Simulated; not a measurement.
# MnCo: what a guessed cell relaxes into

Aim: relax a trial structure of MnCo and see where it ends.

Computed with an electronic-structure code (DFT PBE, scalar-relativistic, plane waves, PAW, unless a step's input says otherwise).

## Step 1: Starting point

It takes space group Fm-3m (No. 225, cubic). The conventional cell has a = 4.492 Å, b = 4.492 Å, c = 4.492 Å, α = 90.00°, β = 90.00°, γ = 90.00°. Mn (site symmetry m-3m) has 6 Co at 2.25 Å as nearest neighbours. Around Co (site symmetry m-3m) lie 6 Mn at 2.25 Å.

Structure file:

```xyz
2
Lattice="0.0000 2.2460 2.2460 2.2460 0.0000 2.2460 2.2460 2.2460 0.0000" Properties=species:S:1:pos:R:3 pbc="T T T"
Mn    2.2460    2.2460    2.2460
Co    0.0000    0.0000    0.0000
```

The cell is invented: species swapped into a database cell of PbSe (Fm-3m, No. 225), with Co on the Pb sites and Mn on the Se sites. The dimensions are guesses.

## Step 2: A first look at the guess

Contents of input.yaml:

```yaml
crystal:
  lattice:
    - [0.0, 2.24595794, 2.24595794]
    - [2.24595794, 0.0, 2.24595794]
    - [2.24595794, 2.24595794, 0.0]
  atoms:
    - { symbol: Mn, position: [0.5, 0.5, 0.5], spin: 4.0 }
    - { symbol: Co, position: [0.0, 0.0, 0.0], spin: 3.0 }
basis:
  ecutwfc: 420
kpoints:
  mp_grid: { grid: [6, 6, 6] }
hamiltonian:
  xc: pbe
scf:
  occupations: { method: gaussian, width: 0.1 }
  lower_state_search: "off"
output:
  forces: true
  stress: true
  eigenvalues: true
  populations: true
magnetization:
  spin_polarized: true
```

Launch:

```sh
> dft run input.yaml --threads 1 --pin off --max-ram 2560MiB --backend cpu --events-out ev --progress --plain --runs-dir out
```

The log of the run (excerpt; [...] marks lines left out):

```text
Warning: RAYON_NUM_THREADS=1 ignored (pool sized by the plan → 1); use --threads N
[...]
Pseudopotentials: kind: paw
Pseudopotential: Mn, paw, valence charge 15, recommended cutoff 420 eV (normal), Mn.paw
Pseudopotential: Co, paw, valence charge 17, recommended cutoff 420 eV (normal), Co.paw
Functional definition: PBE
[...]
Crystal: 2 atoms, lattice volume = 22.659 Å³
Basis set: ecut = 420 eV, 459 PW (Γ), exchange–correlation on 48×48×48 points (8 copies of the dense FFT grid, shifted against one another)
Bands: 24, of which v1, the nominal top of the filled ones, is band 16 counted from 1 (15 counted from 0)
Symmetry: 48 space group operations
Space group: Fm-3m (ITA 225), of the structure as read, at distance tolerance 2.8e-5 Å
Magnetic group: BNS 225.116 (UNI 1618), of the structure as read, at distance tolerance 2.8e-5 Å
k-points: 16 of 216
[...]
Starting moments: Σ|m| = 7 μB on 2 of 2 sites
[...]
SCF iter   1: F=—  HF=-9022.188551 eV  |F-HF|=—  |Δ(HF+E_count)|=         —  Δρ=1.40e-1 (↑1.12e-1 ↓1.40e-1)  dr2=6.04e-1  dr2_m=3.20e0  M=4.699 μB ∫|m|=4.715 μB  β_m=0.30  ethr=1.88e-3  ⟨swp⟩=1.0  Hψ=3794  notcnv=0
[...]
spin=Collinear: Kerker preconditioning applied to the charge; magnetization (m = ρ↑ − ρ↓) channel mixes plain (no charge-response kernel on spin).
spin-set hold released at iteration 1 (the charge has settled, or the pull on large starting moments outlasts its swing): the magnetisation degrees of freedom join the quasi-Newton model from the next iteration; the mixer history was flushed
[...]
SCF iter  18: F=-9023.217095 eV  HF=-9023.217095 eV  |F-HF|=1.85e-9  |Δ(HF+E_count)|=   8.18e-9  Δρ=3.69e-6 (↑1.77e-6 ↓3.69e-6)  dr2=3.27e-9  dr2_m=2.84e-10  M=2.397 μB ∫|m|=2.465 μB  ethr=2.90e-10  ⟨swp⟩=2.5  Hψ=2123  notcnv=0
[...]
SCF converged after 18 iterations
Magnetization: 2.3972 μB (17.1986 up, 14.8014 down)
Absolute magnetization: 2.4655 μB (∫|ρ↑−ρ↓|, with the PAW one-centre terms)
Spin contamination: 0.0847 ħ² per cell (⟨S²⟩ above its minimum at these occupations)
Per-site moments (μB) at R_I (Å): [(1.9998775500222352, 0.9264576502499999), (0.28476420823401427, 0.9264576502499999)]
Free energy (F): -9023.217095 eV
[...]
E sigma→0 (E₀):  -9023.210750 eV
Entropy (-TS):   -0.012690 eV (-6.345 meV/atom)
Fermi energy:    18.637371 eV
[...]
--- Forces (eV/Å), atoms counted from 1 ---
  atom   1  Mn     0.00000000    -0.00000000    -0.00000000
  atom   2  Co    -0.00000000     0.00000000     0.00000000
[...]
--- Stress (GPa, compression-positive) ---
       21.040354       0.000000       0.000000
        0.000000      21.040354      -0.000000
        0.000000      -0.000000      21.040354
  P = ⅓ Tr σ = 21.0404 GPa (210.404 kbar)
--- Band table (eV; the first three rows and the last of 32) ---
  k-point 0 ↑: bands = ["-76.4325", "-61.5761", "-39.7522", "-39.7522", "-39.7522", "-30.3177", "-30.3177", "-30.3177", "10.0282", "14.4159", "14.4159", "14.5679", "14.5679", "14.5679", "19.1174", "19.1174", "19.1174", "20.5882", "20.5882", "31.3379", "32.2249", "32.2249", "32.2249", "37.1168"]
[...]
--- Löwdin populations: 2 sites ---
  site symbol       q [e]    m [muB]
     0     Mn     14.8206     2.1900
     1     Co     16.8432     0.2485
  spilling = 0.010506 (of n_electrons = 32.000000)
```

It took 1.9 s on 1 thread of AMD EPYC 7R43 (Zen 3), shared host; peak memory 0.35 GiB.

By site:

```csv
atom,moment in the atom's sphere (μB),Löwdin electrons
Mn1,2.00,14.82
Co2,0.28,16.84
```

The Löwdin counts miss 0.34 of the 32 electrons, which the atomic orbitals do not span, so they are no charges.

Read-out: pressure 21.0 GPa, largest force 0.00 eV/Å, gap on this mesh none (metal). A cheap, loose relaxation comes first.

## Step 3: A loose first relaxation

Changes to input.yaml since step 2:

```diff
@@ -24 +24,6 @@
   spin_polarized: true
+relax:
+  adjacent_minimum: "off"
+  f_tol: 0.04
+  max_steps: 70
+  cell: { stress_tol: 0.4 }
```

Launch:

```sh
> dft run input.yaml --threads 1 --pin off --max-ram 2560MiB --backend cpu --events-out ev --progress --plain --runs-dir out
```

The log of the run:

```text
Warning: RAYON_NUM_THREADS=1 ignored (pool sized by the plan → 1); use --threads N
Engine: dft, x86_64-unknown-linux-gnu
Pseudopotentials: kind: paw
Pseudopotential: Mn, paw, valence charge 15, recommended cutoff 420 eV (normal), Mn.paw
Pseudopotential: Co, paw, valence charge 17, recommended cutoff 420 eV (normal), Co.paw
Functional definition: PBE
  parameter kappa = 0.804
  parameter beta = 0.06672455060314922
  exchange = pbe_x(kappa = kappa, mu = beta*pi^2/3)
  correlation = pbe_c(beta = beta)
Crystal: 2 atoms, lattice volume = 22.659 Å³
Basis set: ecut = 420 eV, 459 PW (Γ), exchange–correlation on 48×48×48 points (8 copies of the dense FFT grid, shifted against one another)
Bands: 24, of which v1, the nominal top of the filled ones, is band 16 counted from 1 (15 counted from 0)
Symmetry: 48 space group operations
Space group: Fm-3m (ITA 225), of the structure as read, at distance tolerance 2.8e-5 Å
Magnetic group: BNS 225.116 (UNI 1618), of the structure as read, at distance tolerance 2.8e-5 Å
k-points: 16 of 216
Non-local potential: Mn, projectors of the file, l = 0: 3, l = 1: 2, l = 2: 3, l = 3: 1
Non-local potential: Co, projectors of the file, l = 0: 3, l = 1: 2, l = 2: 3, l = 3: 1
PAW form: soft (Blöchl's): semilocal exchange-correlation on the pseudo side does not see the compensation charge
PAW one-centre angular grid: Mn, 590 points (default); XC on 64 Gauss nodes
PAW one-centre angular grid: Co, 590 points (default); XC on 64 Gauss nodes
Initial density: superposition of atomic densities (chi_scale 0.1, normalization cell)
Starting moments: Σ|m| = 7 μB on 2 of 2 sites
Initial wavefunctions: pseudopotential atomic-orbital guess
Functional: x = pbe(κ = 0.804, μ = 0.2195149727645171), c = pbe(β = 0.06672455060314922)
iter 1 solved again at ethr=1.88e-3 eV; its pass at ethr=3.10e-3 eV (dr2=6.03e-1 eV) is discarded
SCF iter   1: F=—  HF=-9022.188551 eV  |F-HF|=—  |Δ(HF+E_count)|=         —  Δρ=1.40e-1 (↑1.12e-1 ↓1.40e-1)  dr2=6.04e-1  dr2_m=3.20e0  M=4.699 μB ∫|m|=4.715 μB  β_m=0.30  ethr=1.88e-3  ⟨swp⟩=1.0  Hψ=3794  notcnv=0
Mixer restart at iter 1: flushing history
preconditioner: auto → Kerker (q_TF=auto, 2.890 Å⁻¹)  [metal: Δε(μ)=0.095 eV  Ē_g=10.513 eV  σ=0.100 eV  W_gap=0.47  n_scr=14 (ndim 8)  ℏωp=31.2 eV  f_vac=0.000  D(μ)=2.51/eV (n_scr^D=26)]
spin=Collinear: Kerker preconditioning applied to the charge; magnetization (m = ρ↑ − ρ↓) channel mixes plain (no charge-response kernel on spin).
spin-set hold released at iteration 1 (the charge has settled, or the pull on large starting moments outlasts its swing): the magnetisation degrees of freedom join the quasi-Newton model from the next iteration; the mixer history was flushed
SCF iter   2: F=—  HF=-9022.523082 eV  |F-HF|=—  |Δ(HF+E_count)|=   3.35e-1  Δρ=9.14e-2 (↑9.14e-2 ↓7.44e-2)  dr2=4.55e-1  dr2_m=1.28e0  M=4.679 μB ∫|m|=4.716 μB  β_m=0.46  ethr=1.88e-3  ⟨swp⟩=2.3  Hψ=1144  notcnv=0
SCF iter   3: F=—  HF=-9023.048136 eV  |F-HF|=—  |Δ(HF+E_count)|=   5.25e-1  Δρ=1.93e-1 (↑1.05e-1 ↓1.93e-1)  dr2=6.36e0  dr2_m=3.28e0  M=3.628 μB ∫|m|=3.668 μB  β_m=0.15  ethr=1.42e-3  ⟨swp⟩=2.6  Hψ=1432  notcnv=0  defer=33  recentre
SCF iter   4: F=—  HF=-9022.749259 eV  |F-HF|=—  |Δ(HF+E_count)|=   2.99e-1  Δρ=6.35e-2 (↑6.35e-2 ↓5.25e-2)  dr2=3.33e-1  dr2_m=5.92e-1  M=4.472 μB ∫|m|=4.512 μB  β_m=0.44  ethr=1.42e-3  ⟨swp⟩=2.7  Hψ=1322  notcnv=0  defer=53
SCF iter   5: F=—  HF=-9023.095345 eV  |F-HF|=—  |Δ(HF+E_count)|=   3.46e-1  Δρ=3.90e-2 (↑3.90e-2 ↓3.48e-2)  dr2=6.26e-3  dr2_m=2.78e-1  M=3.132 μB ∫|m|=3.237 μB  β_m=0.72  ethr=1.04e-3  ⟨swp⟩=2.1  Hψ=1130  notcnv=0  defer=57
SCF iter   6: F=—  HF=-9023.129517 eV  |F-HF|=—  |Δ(HF+E_count)|=   3.42e-2  Δρ=3.62e-2 (↑3.62e-2 ↓2.78e-2)  dr2=1.30e-2  dr2_m=2.08e-1  M=2.992 μB ∫|m|=3.088 μB  β_m=0.86  ethr=1.96e-5  ⟨swp⟩=1.9  Hψ=1036  notcnv=0  defer=56
SCF iter   7: F=—  HF=-9023.150151 eV  |F-HF|=—  |Δ(HF+E_count)|=   2.06e-2  Δρ=3.08e-2 (↑3.08e-2 ↓2.69e-2)  dr2=6.06e-3  dr2_m=1.71e-1  M=2.934 μB ∫|m|=3.010 μB  β_m=0.93  ethr=1.96e-5  ⟨swp⟩=2.1  Hψ=1217  notcnv=0  defer=56
SCF iter   8: F=—  HF=-9023.187842 eV  |F-HF|=—  |Δ(HF+E_count)|=   3.77e-2  Δρ=2.97e-2 (↑2.10e-2 ↓2.97e-2)  dr2=5.36e-2  dr2_m=1.23e-1  M=2.664 μB ∫|m|=2.738 μB  β_m=0.76  ethr=1.89e-5  ⟨swp⟩=2.4  Hψ=1313  notcnv=0  defer=56
SCF iter   9: F=—  HF=-9023.210376 eV  |F-HF|=—  |Δ(HF+E_count)|=   2.25e-2  Δρ=1.18e-2 (↑1.18e-2 ↓1.08e-2)  dr2=5.36e-3  dr2_m=2.50e-2  M=2.500 μB ∫|m|=2.575 μB  β_m=0.54  ethr=1.89e-5  ⟨swp⟩=2.1  Hψ=1443  notcnv=0  defer=60
SCF iter  10: F=—  HF=-9023.215034 eV  |F-HF|=—  |Δ(HF+E_count)|=   4.66e-3  Δρ=6.40e-3 (↑5.82e-3 ↓6.40e-3)  dr2=1.39e-2  dr2_m=4.21e-3  M=2.306 μB ∫|m|=2.372 μB  β_m=0.94  ethr=1.67e-5  ⟨swp⟩=2.1  Hψ=1224  notcnv=0  defer=60
SCF iter  11: F=—  HF=-9023.217053 eV  |F-HF|=—  |Δ(HF+E_count)|=   2.02e-3  Δρ=4.97e-3 (↑3.41e-3 ↓4.97e-3)  dr2=7.46e-3  dr2_m=1.24e-3  M=2.356 μB ∫|m|=2.422 μB  β_m=0.97  ethr=1.67e-5  ⟨swp⟩=1.7  Hψ=890  notcnv=0  defer=60
SCF iter  12: F=—  HF=-9023.217131 eV  |F-HF|=—  |Δ(HF+E_count)|=   7.81e-5  Δρ=7.05e-3 (↑1.93e-3 ↓7.05e-3)  dr2=1.26e-2  dr2_m=2.20e-3  M=2.404 μB ∫|m|=2.471 μB  β_m=0.99  ethr=1.67e-5  ⟨swp⟩=1.5  Hψ=834  notcnv=0  defer=60
SCF iter  13: F=—  HF=-9023.217354 eV  |F-HF|=—  |Δ(HF+E_count)|=   2.23e-4  Δρ=5.42e-3 (↑1.87e-3 ↓5.42e-3)  dr2=8.59e-3  dr2_m=9.73e-4  M=2.412 μB ∫|m|=2.480 μB  β_m=0.82  ethr=1.67e-5  ⟨swp⟩=1.0  Hψ=706  notcnv=0  defer=60
SCF iter  14: F=—  HF=-9023.216986 eV  |F-HF|=—  |Δ(HF+E_count)|=   3.68e-4  Δρ=1.46e-3 (↑1.46e-3 ↓1.43e-3)  dr2=8.38e-5  dr2_m=4.12e-4  M=2.410 μB ∫|m|=2.478 μB  β_m=0.91  ethr=1.67e-5  ⟨swp⟩=1.0  Hψ=717  notcnv=0  defer=60
SCF iter  15: F=—  HF=-9023.217088 eV  |F-HF|=—  |Δ(HF+E_count)|=   1.02e-4  Δρ=5.81e-4 (↑2.86e-4 ↓5.81e-4)  dr2=4.13e-5  dr2_m=3.26e-5  M=2.393 μB ∫|m|=2.461 μB  β_m=0.88  ethr=2.62e-7  ⟨swp⟩=2.3  Hψ=1081  notcnv=0  defer=60
SCF iter  16: F=—  HF=-9023.217095 eV  |F-HF|=—  |Δ(HF+E_count)|=   6.33e-6  Δρ=1.06e-4 (↑1.06e-4 ↓4.81e-5)  dr2=6.36e-7  dr2_m=1.19e-6  M=2.396 μB ∫|m|=2.464 μB  β_m=0.94  ethr=1.29e-7  ⟨swp⟩=1.1  Hψ=728  notcnv=0  defer=60
iter 17 did not close the SCF: its close was put off for a magnetic moment that had not settled (scf_convergence_deferred on its scf_iter line)
SCF iter  17: F=-9023.217095 eV  HF=-9023.217095 eV  |F-HF|=7.42e-8  |Δ(HF+E_count)|=   1.97e-7  Δρ=2.15e-5 (↑2.15e-5 ↓1.53e-5)  dr2=9.27e-8  dr2_m=4.76e-8  M=2.397 μB ∫|m|=2.465 μB  β_m=0.96  ethr=3.13e-10  ⟨swp⟩=7.5  Hψ=3533  notcnv=0
SCF iter  18: F=-9023.217095 eV  HF=-9023.217095 eV  |F-HF|=1.85e-9  |Δ(HF+E_count)|=   8.18e-9  Δρ=3.69e-6 (↑1.77e-6 ↓3.69e-6)  dr2=3.27e-9  dr2_m=2.84e-10  M=2.397 μB ∫|m|=2.465 μB  ethr=2.90e-10  ⟨swp⟩=2.5  Hψ=2123  notcnv=0
SCF 1 converged in 18 iterations: F = -9023.217095 eV  dr2 = 3.27e-9
relax step   1: F+E_penalty+E_count = -9023.21709490 eV  Δ(F+E_penalty+E_count) = +0.000e0 eV  max|allowed force component| = 4.312e-29 eV/Å  Δτ_max = 0.0000 Å  P = +21.040 GPa  Ω = 22.659 Å³  (18 SCF iters, dr2 threshold 1.00e-7 eV, accepted)
[... 19 lines left out ...]
relax step   2: F+E_penalty+E_count = -9023.32975689 eV  Δ(F+E_penalty+E_count) = -1.127e-1 eV  max|allowed force component| = 1.367e-29 eV/Å  Δτ_max = 0.0000 Å  P = +9.447 GPa  Ω = 23.868 Å³  energy of the carried Pulay correction = -8.124e-4 eV  (11 SCF iters, dr2 threshold 2.00e-7 eV, accepted)
[... 17 lines left out ...]
relax step   3: F+E_penalty+E_count = -9023.36445958 eV  Δ(F+E_penalty+E_count) = -3.470e-2 eV  max|allowed force component| = 1.098e-29 eV/Å  Δτ_max = 0.0000 Å  P = +1.426 GPa  Ω = 24.952 Å³  energy of the carried Pulay correction = -1.506e-3 eV  (11 SCF iters, dr2 threshold 2.00e-7 eV, accepted)
[... 14 lines left out ...]
relax step   4: F+E_penalty+E_count = -9023.36537035 eV  Δ(F+E_penalty+E_count) = -9.108e-4 eV  max|allowed force component| = 1.026e-29 eV/Å  Δτ_max = 0.0000 Å  P = +0.090 GPa  Ω = 25.178 Å³  energy of the carried Pulay correction = -1.646e-3 eV  (9 SCF iters, dr2 threshold 2.00e-7 eV, accepted)
[... 16 lines left out ...]
relax step   5: F+E_penalty+E_count = -9023.36852470 eV  Δ(F+E_penalty+E_count) = -3.154e-3 eV  max|allowed force component| = 1.578e-29 eV/Å  Δτ_max = 0.0000 Å  P = +0.390 GPa  Ω = 25.178 Å³  stress off target by 3.90e-1 GPa  SCF on the basis re-selected at this cell (its energy is not comparable with the rows above)  (11 SCF iters)
basis re-selected at this cell: Δ(F+E_penalty+E_count) = -3.154e-3 eV, ΔP = +0.300 GPa vs the last step (what re-selecting the basis moved, of the pressure what is left beyond the Pulay correction that the steps carried, after the strain that the cell walked since its last selection, with what the two solves' SCF thresholds leave and, on support functions, any second-order correction that the steps lacked; it is no measure of the basis error at this ecutwfc). This SCF's stress stands 3.90e-1 GPa from its target on what of the cell is left free (relax.cell.stress_tol is 4.00e-1 GPa) and its largest allowed force component is 1.58e-29 eV/Å (relax.f_tol is 4.00e-2 eV/Å): within both
SCF converged after 11 iterations
Magnetization: 2.5969 μB (17.2985 up, 14.7015 down)
Absolute magnetization: 2.7082 μB (∫|ρ↑−ρ↓|, with the PAW one-centre terms)
Spin contamination: 0.1395 ħ² per cell (⟨S²⟩ above its minimum at these occupations)
Per-site moments (μB) at R_I (Å): [(2.313586235293332, 0.9595907705851702), (0.18166320561519372, 0.9595907705851702)]
Free energy (F): -9023.368525 eV
Harris-Foulkes:  -9023.368525 eV  (|F-HF|=5.35e-10)
Internal energy: -9023.355555 eV  (E = F + TS)
E sigma→0 (E₀):  -9023.362040 eV
Entropy (-TS):   -0.012970 eV (-6.485 meV/atom)
Fermi energy:    16.329446 eV
--- Per-component energies (eV) ---
  E_band       = -493.627604
  E_kinetic    = 762.840887
  E_local      = -4965.235959  (includes V_loc(G=0)·N_el)
  E_nonlocal   = 700.969165
  E_hartree    = 2077.249247
  E_xc         = -272.378112
  E_vxc        = -350.286906  (∫ρ·V_xc dr)
  E_paw        = -2819.898268  (= ΣΔE_a)
  E_vpaw       = -796.413847  (= ΣTr[D̂ρ^β])
  E_aug_tail   = 0.000040  (compensation charges beyond the density's cutoff)
  E_ewald      = -4506.902555
  E_smearing   = -0.012970  (= −TS)
  E_closure    = 0.000000  (closes the sum)
  Σ components = -9023.368525   (vs F -9023.368525, Δ=0.00e0)
--- Forces (eV/Å), atoms counted from 1 ---
  atom   1  Mn     0.00000000    -0.00000000    -0.00000000
  atom   2  Co    -0.00000000     0.00000000    -0.00000000
  max |Σ_I F_I| component: 2.75e-29 eV/Å
--- Stress (GPa, compression-positive) ---
        0.389651      -0.000000      -0.000000
       -0.000000       0.389651      -0.000000
       -0.000000      -0.000000       0.389651
  P = ⅓ Tr σ = 0.3897 GPa (3.897 kbar)
--- Band table (eV; the first three rows and the last of 32) ---
  k-point 0 ↑: bands = ["-78.4399", "-63.9621", "-41.7503", "-41.7503", "-41.7503", "-32.6981", "-32.6981", "-32.6981", "8.3227", "12.6221", "12.6221", "12.7797", "12.7797", "12.7797", "16.6832", "16.6832", "16.6832", "17.9460", "17.9460", "28.7051", "28.7051", "28.7051", "28.8924", "33.6345"]
  k-point 1 ↑: bands = ["-78.4394", "-63.9616", "-41.7524", "-41.7502", "-41.7502", "-32.7086", "-32.7012", "-32.7012", "8.9526", "12.7440", "12.8546", "12.8546", "13.0638", "13.0638", "16.4603", "16.4976", "16.4976", "17.4139", "17.4139", "25.0771", "28.7026", "28.7026", "29.4507", "33.6931"]
  k-point 2 ↑: bands = ["-78.4386", "-63.9605", "-41.7567", "-41.7502", "-41.7502", "-32.7295", "-32.7073", "-32.7073", "10.6375", "12.7040", "13.5115", "13.5115", "13.8182", "13.8182", "15.9486", "15.9486", "16.0923", "16.2077", "16.2077", "20.2991", "28.9434", "28.9434", "30.5806", "31.3505"]
  k-point 15 ↓: bands = ["-78.1860", "-61.2987", "-41.5226", "-41.5179", "-41.5126", "-30.1236", "-30.1151", "-30.1135", "12.9164", "13.5768", "14.0535", "14.2165", "14.5116", "15.8100", "16.9389", "17.1995", "17.9485", "18.0172", "18.7840", "20.6173", "22.1423", "22.3476", "31.0098", "32.8922"]
--- Relaxed structure (4 steps of the walk, 4 accepted, 1 SCFs on fresh bases) ---
  F+E_penalty+E_count = -9023.36852470 eV   max|allowed force component| = 1.578e-29 eV/Å   (the final SCF, on the basis selected at the relaxed cell)
  cell:  # Å, volume = 25.1777 Å³
    - [1.2133354710309485e-33, 2.3262806559640485, 2.3262806559640485]
    - [2.3262806559640485, -4.267374134526916e-34, 2.3262806559640485]
    - [2.3262806559640485, 2.3262806559640485, 5.063525957689993e-34]
  atoms:
    - { symbol: Mn, position: [0.5, 0.5, 0.5] }
    - { symbol: Co, position: [-2.45640700638215e-36, 1.786477822811565e-36, 1.1165486392648647e-35] }
--- Löwdin populations: 2 sites ---
  site symbol       q [e]    m [muB]
     0     Mn     14.7680     2.5119
     1     Co     16.8769     0.1332
  spilling = 0.011096 (of n_electrons = 32.000000)
```

Wall time 6.7 s (1 thread of AMD EPYC 7R43 (Zen 3), shared host); peak memory 0.37 GiB.

The steps of the relaxation:

| step | energy from step 1 (eV/cell) | largest force component (eV/Å) | pressure (GPa) | volume (Å³) |
| --- | --- | --- | --- | --- |
| 1 | 0.0000 | 0.0000 | 21.04 | 22.66 |
| 2 | -0.1127 | 0.0000 | 9.45 | 23.87 |
| 3 | -0.1474 | 0.0000 | 1.43 | 24.95 |
| 4 | -0.1483 | 0.0000 | 0.09 | 25.18 |
| 5 | -0.1514 | 0.0000 | 0.39 | 25.18 |

Step 1 is the start. Step 5 repeats the geometry before it on a plane-wave basis chosen anew for that cell, so its energy need not be comparable with the rows above.

Lengths and angles in the start's conventional setting:

|  | before | after | change |
| --- | --- | --- | --- |
| a (Å) | 4.492 | 4.653 | +3.6 % |
| b (Å) | 4.492 | 4.653 | +3.6 % |
| c (Å) | 4.492 | 4.653 | +3.6 % |
| volume (Å³/atom) | 11.33 | 12.59 | +11.1 % |
| shortest distance (Å) | 2.246 | 2.326 | +3.6 % |
| space group (0.01 Å) | Fm-3m | Fm-3m | same |

Forces and stress were held to the start's 48 operations: a distortion of lower symmetry was not tested.

By site:

```csv
atom,moment in the atom's sphere (μB),Löwdin electrons
Mn1,2.31,14.77
Co2,0.18,16.88
```

The Löwdin counts miss 0.35 of the 32 electrons, which the atomic orbitals do not span, so they are no charges.

(Continued in part 2 of 2.)
